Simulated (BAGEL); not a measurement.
**UHF/STO-3G (density fitting with qzvpp-jkfit) run of B2NH4F+ (SMILES B[NH+]BF)**

What is the vertical electron affinity of B2NH4F+ at UHF/STO-3G (density fitting with qzvpp-jkfit)? 

The results are computed with BAGEL 1.2.2.

3 further runs of the same task are left out: 3 that didn't finish. Runs told in other sessions of the task aren't counted.

## 1. Starting point

The species is B2NH4F+ (8 atoms), meant as a doublet with charge +1. SMILES: `B[NH+]BF`. The coordinates come from a GFN2-xTB relaxation. This is one conformer, not always the lowest.

Bond lengths: B1–N2 1.359 Å, N2–B3 1.469 Å, B3–F4 1.286 Å, B1–H5 1.182 Å, B1–H6 1.184 Å, N2–H7 1.016 Å, B3–H8 1.174 Å. Angles: B1–N2–B3 125.2°, N2–B3–F4 119.9°, B1–N2–H7 121.8°, B3–N2–H7 112.9°, N2–B1–H5 129.2°, N2–B1–H6 122.3°, N2–B3–H8 119.7°, F4–B3–H8 120.4°, H5–B1–H6 108.5°.

## 2. The energy at UHF/STO-3G (density fitting with qzvpp-jkfit)

input.json

```json
{ "bagel": [

{
  "title": "molecule",
  "basis": "sto-3g",
  "df_basis": "qzvpp-jkfit",
  "angstrom": "true",
  "geometry": [
    { "atom": "B", "xyz": [      -0.098040,       1.143820,      -0.443180 ] },
    { "atom": "N", "xyz": [       0.091320,       0.162730,       0.477900 ] },
    { "atom": "B", "xyz": [       0.050600,      -1.279150,       0.200640 ] },
    { "atom": "F", "xyz": [       0.058410,      -1.698200,      -1.015040 ] },
    { "atom": "H", "xyz": [      -0.514680,       1.062870,      -1.546260 ] },
    { "atom": "H", "xyz": [       0.173270,       2.276210,      -0.226370 ] },
    { "atom": "H", "xyz": [       0.246380,       0.373010,       1.460050 ] },
    { "atom": "H", "xyz": [      -0.007260,      -2.041290,       1.092260 ] }
  ]
},

{ "title": "uhf", "charge": 1, "nopen": 1 },

{ "title": "print", "file": "orbitals.molden", "orbitals": "true" }

]}
```

The run is started by

```console
BAGEL_NUM_THREADS=1 BAGEL input.json > input.out
```

Output:

```text
* using 1 threads per process

  ===============================================================
  ===============================================================

  *** Geometry ***

  { "atom" : "B", "xyz" : [     -0.185269,      2.161507,     -0.837489 ] },
  { "atom" : "N", "xyz" : [      0.172570,      0.307515,      0.903100 ] },
  { "atom" : "B", "xyz" : [      0.095620,     -2.417243,      0.379155 ] },
  { "atom" : "F", "xyz" : [      0.110379,     -3.209133,     -1.918148 ] },
  { "atom" : "H", "xyz" : [     -0.972604,      2.008533,     -2.922008 ] },
  { "atom" : "H", "xyz" : [      0.327433,      4.301414,     -0.427777 ] },
  { "atom" : "H", "xyz" : [      0.465591,      0.704887,      2.759095 ] },
  { "atom" : "H", "xyz" : [     -0.013719,     -3.857479,      2.064072 ] },

  Number of auxiliary basis functions:      376

  Since a DF basis is specified, we compute 2- and 3-index integrals:
    o Being stored without compression. Storage requirement is 0.002 GB

  Number of basis functions:       24
  Number of electrons      :       30

    * METHOD: MOLECULE                             0.10

  *** Open-shell HF ***

  === Nuclear Repulsion ===
   100.0248267023

      * DIIS with orbital gradients will be used.

  === UHF iteration (sto-3g) ===
      0       -202.53423857          0.04251447           0.01
      1       -202.62774009          0.01680026           0.01
      2       -202.64362910          0.00883202           0.01
      3       -202.64918595          0.00417940           0.01
      4       -202.65513537          0.00348158           0.01
      5       -202.66052045          0.00242694           0.01
      6       -202.66338894          0.00150915           0.01
      7       -202.66466133          0.00066926           0.01
      8       -202.66491112          0.00028311           0.01
      9       -202.66491748          0.00022454           0.01
     10       -202.66492694          0.00010700           0.01
     11       -202.66493056          0.00003437           0.01
     12       -202.66493102          0.00001271           0.01
     13       -202.66493117          0.00000688           0.01
     14       -202.66493123          0.00000393           0.01
     15       -202.66493124          0.00000114           0.01
     16       -202.66493124          0.00000069           0.01
     17       -202.66493124          0.00000047           0.01
     18       -202.66493124          0.00000019           0.01
     19       -202.66493124          0.00000008           0.01
     20       -202.66493124          0.00000003           0.01
     21       -202.66493124          0.00000002           0.01
     22       -202.66493124          0.00000001           0.01
     23       -202.66493124          0.00000001           0.01
    * SCF iteration converged.

    * S^2 (UHF) is 0.7663

    * Permanent dipole moment:
           (   -0.089836,    -0.909349,    -1.236027) a.u.

    * METHOD: UHF                                  0.37

    * METHOD: PRINT                                0.00

  ===============================================================
```

Run time: 0.6 s. Hardware: 1 thread of Arm Neoverse V1, shared host; peak memory 0.084 GiB.

## 3. Singlet neutral B2NH4F at the same level

hf.json

```json
{ "bagel": [

{
  "title": "molecule",
  "basis": "sto-3g",
  "df_basis": "qzvpp-jkfit",
  "angstrom": true,
  "geometry": [
    { "atom": "B", "xyz": [   -0.098040,    1.143820,   -0.443180 ] },
    { "atom": "N", "xyz": [    0.091320,    0.162730,    0.477900 ] },
    { "atom": "B", "xyz": [    0.050600,   -1.279150,    0.200640 ] },
    { "atom": "F", "xyz": [    0.058410,   -1.698200,   -1.015040 ] },
    { "atom": "H", "xyz": [   -0.514680,    1.062870,   -1.546260 ] },
    { "atom": "H", "xyz": [    0.173270,    2.276210,   -0.226370 ] },
    { "atom": "H", "xyz": [    0.246380,    0.373010,    1.460050 ] },
    { "atom": "H", "xyz": [   -0.007260,   -2.041290,    1.092260 ] }
  ]
},
{ "title": "hf" },
{ "title": "print", "file": "orbitals.molden", "orbitals": true }

]}
```

The run is started by

```console
BAGEL_NUM_THREADS=1 BAGEL hf.json > hf.out
```

Output:

```text
* using 1 threads per process

  ===============================================================
  ===============================================================

  *** Geometry ***

  { "atom" : "B", "xyz" : [     -0.185269,      2.161507,     -0.837489 ] },
  { "atom" : "N", "xyz" : [      0.172570,      0.307515,      0.903100 ] },
  { "atom" : "B", "xyz" : [      0.095620,     -2.417243,      0.379155 ] },
  { "atom" : "F", "xyz" : [      0.110379,     -3.209133,     -1.918148 ] },
  { "atom" : "H", "xyz" : [     -0.972604,      2.008533,     -2.922008 ] },
  { "atom" : "H", "xyz" : [      0.327433,      4.301414,     -0.427777 ] },
  { "atom" : "H", "xyz" : [      0.465591,      0.704887,      2.759095 ] },
  { "atom" : "H", "xyz" : [     -0.013719,     -3.857479,      2.064072 ] },

  Number of auxiliary basis functions:      376

  Since a DF basis is specified, we compute 2- and 3-index integrals:
    o Being stored without compression. Storage requirement is 0.002 GB

  Number of basis functions:       24
  Number of electrons      :       30

    * METHOD: MOLECULE                             0.10

  *** RHF ***

  === Nuclear Repulsion ===
   100.0248267023

      * DIIS with orbital gradients will be used.

  === RHF iteration (sto-3g) ===
      0       -202.90905259          0.01790920           0.01
      1       -202.97301728          0.00425268           0.01
      2       -202.97661490          0.00101303           0.01
      3       -202.97689775          0.00008402           0.01
      4       -202.97690014          0.00002869           0.01
      5       -202.97690036          0.00000926           0.01
      6       -202.97690039          0.00000286           0.01
      7       -202.97690039          0.00000057           0.01
      8       -202.97690039          0.00000016           0.01
      9       -202.97690039          0.00000005           0.01
     10       -202.97690039          0.00000002           0.01
     11       -202.97690039          0.00000000           0.01
    * SCF iteration converged.

    * Permanent dipole moment:
           (   -0.075971,     0.229779,    -0.574611) a.u.

    * METHOD: HF                                   0.14

    * METHOD: PRINT                                0.00

  ===============================================================
```

Run time: 0.36 s. Hardware: 1 thread of Arm Neoverse V1, shared host; peak memory 0.084 GiB.

## 4. Summary of results

At UHF/STO-3G (density fitting with qzvpp-jkfit):

| quantity | value |
| --- | --- |
| doublet B2NH4F+: total energy | -202.66493 Eh |
| doublet B2NH4F+: ⟨S²⟩ | 0.766 |
| singlet neutral B2NH4F: total energy | -202.97690 Eh |
| singlet neutral B2NH4F: dipole moment | 1.58 D |
| singlet neutral B2NH4F: HOMO energy | -10.13 eV |
| singlet neutral B2NH4F: LUMO energy | 7.18 eV |
| singlet neutral B2NH4F: HOMO–LUMO gap | 17.31 eV |
| vertical electron affinity (to the singlet neutral) | 8.489 eV |

**Reading.** At fixed nuclei the extra electron is bound by 8.49 eV (819 kJ/mol). In a minimal basis such a difference can be off by several eV, whatever the method.
